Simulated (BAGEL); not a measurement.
**CHClFGeN (SMILES N#[C][GeH]([F])[Cl]), step by step**

We compute a single-point energy (HF/cc-pVDZ), then a single-point energy (NEVPT2(2,2)/cc-pVDZ) of CHClFGeN. 

The results are computed with BAGEL 1.2.2.

2 further runs of the same task are left out: 2 set aside as unsound or not needed.

## Step 1: The molecule

The species is CHClFGeN (6 atoms), meant as a singlet with charge 0. As SMILES, `N#[C][GeH]([F])[Cl]`. One bond was lengthened or shortened from a relaxed shape.

Bond lengths: N1–C2 1.151 Å, C2–Ge3 1.913 Å, Ge3–F4 1.718 Å, Ge3–Cl5 2.429 Å, Ge3–H6 1.520 Å. Angles: N1–C2–Ge3 178.0°, C2–Ge3–F4 105.5°, C2–Ge3–Cl5 108.2°, F4–Ge3–Cl5 107.8°, C2–Ge3–H6 113.0°, F4–Ge3–H6 109.5°, Cl5–Ge3–H6 112.5°.

## Step 2: A single-point energy at HF/cc-pVDZ (density fitting with svp-jkfit) (run 1)

hf.json reads:

```json
{ "bagel" : [

{
  "title" : "molecule",
  "basis" : "cc-pvdz.json",
  "df_basis" : "svp-jkfit",
  "geometry" : [
    { "atom" : "N", "xyz" : [    -1.71437655,    -4.69126589,     0.49211303 ] },
    { "atom" : "C", "xyz" : [    -0.78293054,    -2.72651764,     0.50987645 ] },
    { "atom" : "Ge", "xyz" : [     0.69313453,     0.57143239,     0.63762194 ] },
    { "atom" : "F", "xyz" : [     3.82800120,     0.14794477,    -0.08859981 ] },
    { "atom" : "Cl", "xyz" : [    -1.18599212,     3.11445763,    -2.69078103 ] },
    { "atom" : "H", "xyz" : [     0.46674535,     1.80447869,     3.22295625 ] }
  ]
},

{ "title" : "hf", "charge" : 0 },

{ "title" : "print", "file" : "orbitals.molden", "orbitals" : true }

]}
```

The basis set cc-pVDZ is read from a file made from the Basis Set Exchange's data (not shown).

Launch:

```sh
$ BAGEL_NUM_THREADS=1 BAGEL hf.json > hf.out
```

Log:

```text
* using 1 threads per process

  ===============================================================
  ===============================================================

  *** Geometry ***

  { "atom" : "N", "xyz" : [     -1.714377,     -4.691266,      0.492113 ] },
  { "atom" : "C", "xyz" : [     -0.782931,     -2.726518,      0.509876 ] },
  { "atom" : "Ge", "xyz" : [      0.693135,      0.571432,      0.637622 ] },
  { "atom" : "F", "xyz" : [      3.828001,      0.147945,     -0.088600 ] },
  { "atom" : "Cl", "xyz" : [     -1.185992,      3.114458,     -2.690781 ] },
  { "atom" : "H", "xyz" : [      0.466745,      1.804479,      3.222956 ] },

  Number of auxiliary basis functions:      641

  Since a DF basis is specified, we compute 2- and 3-index integrals:
    o Being stored without compression. Storage requirement is 0.043 GB

  Number of basis functions:       92
  Number of electrons      :       72

    * METHOD: MOLECULE                             0.51

  *** RHF ***

  === Nuclear Repulsion ===
   407.8122815304

      * DIIS with orbital gradients will be used.

  === RHF iteration (cc-pvdz.json) ===
      0      -2726.89500831          0.01964582           0.20
      1      -2727.01780503          0.01809560           0.19
      2      -2727.23261035          0.00168814           0.19
      3      -2727.23550395          0.00083335           0.18
      4      -2727.23625777          0.00017350           0.19
      5      -2727.23629894          0.00005894           0.18
      6      -2727.23630515          0.00002200           0.18
      7      -2727.23630616          0.00000680           0.18
      8      -2727.23630622          0.00000312           0.18
      9      -2727.23630623          0.00000118           0.18
     10      -2727.23630623          0.00000073           0.18
     11      -2727.23630623          0.00000038           0.18
     12      -2727.23630623          0.00000020           0.18
     13      -2727.23630623          0.00000010           0.18
     14      -2727.23630623          0.00000006           0.20
     15      -2727.23630623          0.00000002           0.20
     16      -2727.23630623          0.00000001           0.19
    * SCF iteration converged.

    * Permanent dipole moment:
           (   -0.110175,    -0.627015,    -1.118482) a.u.

    * METHOD: HF                                   3.53

    * METHOD: PRINT                                0.02

  ===============================================================
```

It took 4.2 s on 1 thread of Arm Neoverse V1, shared host; peak memory 0.18 GiB.

## Step 3: The energy at NEVPT2(2,2)/cc-pVDZ (density fitting with svp-jkfit) (run 2)

input.json reads:

```json
{ "bagel": [

{
  "title": "molecule",
  "basis": "cc-pvdz.json",
  "df_basis": "svp-jkfit",
  "angstrom": false,
  "geometry": [
    { "atom": "N", "xyz": [    -1.71437655,    -4.69126589,     0.49211303 ] },
    { "atom": "C", "xyz": [    -0.78293054,    -2.72651764,     0.50987645 ] },
    { "atom": "Ge", "xyz": [     0.69313453,     0.57143239,     0.63762194 ] },
    { "atom": "F", "xyz": [     3.82800120,     0.14794477,    -0.08859981 ] },
    { "atom": "Cl", "xyz": [    -1.18599212,     3.11445763,    -2.69078103 ] },
    { "atom": "H", "xyz": [     0.46674535,     1.80447869,     3.22295625 ] }
  ]
},

{ "title": "hf" },

{ "title": "casscf", "nstate": 1, "nact": 2, "nclosed": 35, "nspin": 0, "active": [25, 37], "maxiter": 200, "natocc": true },

{
  "title": "nevpt2",
  "nstate": 1,
  "nact": 2,
  "nclosed": 35,
  "nspin": 0,
  "active": [25, 37],
  "maxiter": 200,
  "natocc": true,
  "ncore": 17
},

{ "title": "print", "file": "orbitals.molden", "orbitals": true }

]}
```

The basis set cc-pVDZ is read from a file made from the Basis Set Exchange's data (not shown).

Launch:

```sh
$ BAGEL_NUM_THREADS=1 BAGEL input.json > input.out
```

Log:

```text
* using 1 threads per process

  ===============================================================
  ===============================================================

  *** Geometry ***

  { "atom" : "N", "xyz" : [     -1.714377,     -4.691266,      0.492113 ] },
  { "atom" : "C", "xyz" : [     -0.782931,     -2.726518,      0.509876 ] },
  { "atom" : "Ge", "xyz" : [      0.693135,      0.571432,      0.637622 ] },
  { "atom" : "F", "xyz" : [      3.828001,      0.147945,     -0.088600 ] },
  { "atom" : "Cl", "xyz" : [     -1.185992,      3.114458,     -2.690781 ] },
  { "atom" : "H", "xyz" : [      0.466745,      1.804479,      3.222956 ] },

  Number of auxiliary basis functions:      641

  Since a DF basis is specified, we compute 2- and 3-index integrals:
    o Being stored without compression. Storage requirement is 0.043 GB

  Number of basis functions:       92
  Number of electrons      :       72

    * METHOD: MOLECULE                             0.51

  *** RHF ***

  === Nuclear Repulsion ===
   407.8122815304

      * DIIS with orbital gradients will be used.

  === RHF iteration (cc-pvdz.json) ===
      0      -2726.89500831          0.01964582           0.20
      1      -2727.01780503          0.01809560           0.19
      2      -2727.23261035          0.00168814           0.20
      3      -2727.23550395          0.00083335           0.19
      4      -2727.23625777          0.00017350           0.19
      5      -2727.23629894          0.00005894           0.20
      6      -2727.23630515          0.00002200           0.20
      7      -2727.23630616          0.00000680           0.20
      8      -2727.23630622          0.00000312           0.20
      9      -2727.23630623          0.00000118           0.20
     10      -2727.23630623          0.00000073           0.20
     11      -2727.23630623          0.00000038           0.19
     12      -2727.23630623          0.00000020           0.19
     13      -2727.23630623          0.00000010           0.19
     14      -2727.23630623          0.00000006           0.20
     15      -2727.23630623          0.00000002           0.19
     16      -2727.23630623          0.00000001           0.19
    * SCF iteration converged.

    * Permanent dipole moment:
           (   -0.110175,    -0.627015,    -1.118482) a.u.

    * METHOD: HF                                   3.71

  ---------------------------
      CASSCF calculation
  ---------------------------

    ==== Active orbitals : =====
         Orbital 25
         Orbital 37
    ============================

    * nstate   :      1
    * nclosed  :     35
    * nact     :      2
    * nvirt    :     55
  === CASSCF iteration (cc-pvdz.json) ===

    * Using the second-order algorithm

      0  0     -2727.23676910     7.60e-05      0.05

      1  0     -2727.23878403     2.59e-04      0.79

      2  0     -2727.24649181     4.10e-04      0.78

      3  0     -2727.25011444     4.18e-04      0.98

      4  0     -2727.25142792     3.08e-04      0.94

      5  0     -2727.25175478     1.61e-04      0.93

      6  0     -2727.25177365     5.83e-05      0.97

      7  0     -2727.25177492     1.98e-05      1.01

      8  0     -2727.25177505     6.60e-06      0.98

      9  0     -2727.25177507     2.18e-06      1.07

     10  0     -2727.25177507     7.19e-07      1.03

     11  0     -2727.25177507     2.37e-07      1.01

     12  0     -2727.25177507     7.80e-08      0.86

     13  0     -2727.25177507     2.57e-08      0.86

     14  0     -2727.25177507     8.47e-09      0.79

    * Second-order optimization converged. *

     guess   0:   closed 1.                   open ..

  === FCI iteration ===

      0  0     -2727.23558374     5.81e-02      0.00
      1  0     -2727.25143227     6.55e-03      0.00
      2  0 *   -2727.25177507     1.25e-16      0.00

     * ci vector, state   0, <S^2> = 0.0000
       2.     0.9903679901
       .2    -0.1384602624

    * METHOD: CASSCF                              13.43

    * freezing 17 orbitals

  === DF-NEVPT2 calculation ===

    * 3-index integral transformation done
    * assembly done

      NEVPT2 correlation energy:   -0.6890978691      0.26

          (+0)     -0.5977343504
          (+0)'    -0.0245011161
          (+1)     -0.0208070170
          (+1)'    -0.0000000000
          (+2)     -0.0010871975
          (-1)     -0.0398889336
          (-1)'     0.0000000000
          (-2)     -0.0050792545

      NEVPT2 total energy:       -2727.9408729377

    * METHOD: NEVPT2                               0.56

    * METHOD: PRINT                                0.02

  ===============================================================
```

Run time: 19 s. Hardware: 1 thread of Arm Neoverse V1, shared host; peak memory 0.2 GiB.

## Step 4: What came out

| quantity | value |
| --- | --- |
| run 1, HF/cc-pVDZ: total energy | -2727.23631 Eh |
| run 1, HF/cc-pVDZ: dipole moment | 3.27 D |
| run 1, HF/cc-pVDZ: HOMO energy | -12.81 eV |
| run 1, HF/cc-pVDZ: LUMO energy | 0.82 eV |
| run 1, HF/cc-pVDZ: HOMO–LUMO gap | 13.64 eV |
| run 2, NEVPT2(2,2)/cc-pVDZ: total energy | -2727.94087 Eh |
